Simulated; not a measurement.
**C2H5NSi: single point in a Gaussian basis in Python**

The task is a single point in a Gaussian basis, for C2H5NSi. SMILES: [SiH3]C1C=N1.

Program: an electronic-structure code through its Python package. Level of theory: PBE/aug-cc-pVDZ. These are calculated values, not measurements.

**1. The system**

Bond lengths: Si1–C2 1.786 Å, C2–C3 1.397 Å, C2–N4 1.600 Å, C3–N4 1.343 Å, Si1–H5 1.530 Å, Si1–H6 1.524 Å, Si1–H7 1.502 Å, C2–H8 1.072 Å, C3–H9 1.107 Å. Angles (14 of 16 angles, heavy atoms first): Si1–C2–C3 117.3°, Si1–C2–N4 118.0°, C3–C2–N4 52.7°, C2–C3–N4 71.4°, C2–N4–C3 55.9°, Si1–C2–H8 118.6°, C3–C2–H8 120.9°, N4–C2–H8 111.7°, C2–Si1–H5 110.4°, C2–Si1–H6 114.3°, C2–Si1–H7 114.5°, C2–C3–H9 142.1°, N4–C3–H9 146.5°, H5–Si1–H6 104.1°.

No structure file is read: the coordinates are typed or built in the script.

**2. The code**

The input, energy_c2h5nsi.py:

```python
"""Single point of C2H5NSi in a Gaussian basis."""

import dft as az

c2h5nsi = (
    az.Crystal.molecule()
    .atom("Si", [-0.4274, 0.8251, -0.681])
    .atom("C", [0.3759, -0.67, -0.1248])
    .atom("C", [0.424, -0.8964, 1.2531])
    .atom("N", [1.6463, -0.5274, 0.8377])
    .atom("H", [-1.8346, 0.5139, -1.1937])
    .atom("H", [-0.6527, 1.8609, 0.4133])
    .atom("H", [0.2702, 1.5231, -1.8133])
    .atom("H", [0.4937, -1.4782, -0.8197])
    .atom("H", [-0.2069, -1.1973, 2.1114])
)

base = c2h5nsi.calculation()
base = base.basis(gaussian="aug-cc-pVDZ")
base = base.functional("pbe")
trace = []
outcome = base.session().plan().execute(on_event=trace.append)
data = outcome.report
for event in trace:
    if event["event"] == "mean_field_evaluation" and event["data"]["evaluation"] <= 25:
        print("pass {evaluation:3d}  E = {energy_ev:.6f} eV  gradient {gradient_ev:.1e}".format(**event["data"]))

for key in ("converged", "free_energy_ev", "reference_energy_ev", "n_frozen", "n_occupied", "n_virtual"):
    print(f"{key:22s} {data[key]}")
```

**3. The calls as engine input**

The engine receives this input:

```yaml
crystal:
  periodic: [false, false, false]
  atoms:
    - { symbol: Si, position_ang: [-0.4274, 0.8251, -0.681] }
    - { symbol: C, position_ang: [0.3759, -0.67, -0.1248] }
    - { symbol: C, position_ang: [0.424, -0.8964, 1.2531] }
    - { symbol: "N", position_ang: [1.6463, -0.5274, 0.8377] }
    - { symbol: H, position_ang: [-1.8346, 0.5139, -1.1937] }
    - { symbol: H, position_ang: [-0.6527, 1.8609, 0.4133] }
    - { symbol: H, position_ang: [0.2702, 1.5231, -1.8133] }
    - { symbol: H, position_ang: [0.4937, -1.4782, -0.8197] }
    - { symbol: H, position_ang: [-0.2069, -1.1973, 2.1114] }
basis:
  gaussian:
    orbitals: aug-cc-pVDZ
hamiltonian:
  xc: pbe
```

**4. The run**

Started as:

```sh
> python energy_c2h5nsi.py
```

What it wrote:

```text
pass   1  E = -11503.585625 eV  gradient 5.5e+01
pass   2  E = -11490.082050 eV  gradient 8.8e+01
pass   3  E = -11511.040195 eV  gradient 1.5e+01
pass   4  E = -11510.376245 eV  gradient 2.4e+01
pass   5  E = -11511.649181 eV  gradient 2.8e+00
pass   6  E = -11511.669086 eV  gradient 1.3e+00
pass   7  E = -11511.673148 eV  gradient 1.7e-01
pass   8  E = -11511.671365 eV  gradient 1.7e-01
pass   9  E = -11511.671462 eV  gradient 3.5e-02
pass  10  E = -11511.607023 eV  gradient 2.7e-01
pass  11  E = -11511.607187 eV  gradient 2.7e-02
pass  12  E = -11511.607189 eV  gradient 1.2e-02
pass  13  E = -11511.607189 eV  gradient 2.2e-03
pass  14  E = -11511.607189 eV  gradient 5.4e-04
pass  15  E = -11511.607189 eV  gradient 5.4e-04
pass  16  E = -11511.607189 eV  gradient 1.2e-04
pass  17  E = -11511.607189 eV  gradient 2.5e-05
pass  18  E = -11511.607189 eV  gradient 2.5e-05
converged              True
free_energy_ev         -11511.607286077782
reference_energy_ev    -11511.607286077782
n_frozen               0
n_occupied             [19, 19]
n_virtual              [122, 122]
```

Run time: 5.9 s. Hardware: 1 thread of Arm Neoverse V1, shared host; peak memory 0.23 GiB.

**5. What the engine kept of the run**

From the engine's report, whether the script printed it or not:

```csv
item,value
SCF cycles in all,18
orbitals,141
total energy (eV),-11511.60729
```

**6. Summary of results**

```
    quantity           value
total energy  -11511.6073 eV
```

The run converged in 18 cycles with 141 orbitals. What to keep in mind:
- The geometry is a force-field or estimated start, not a minimum of this method, and the basis set is short of its limit.
- Early passes use coarser integrals and grids, so their energies can't be compared with the last.
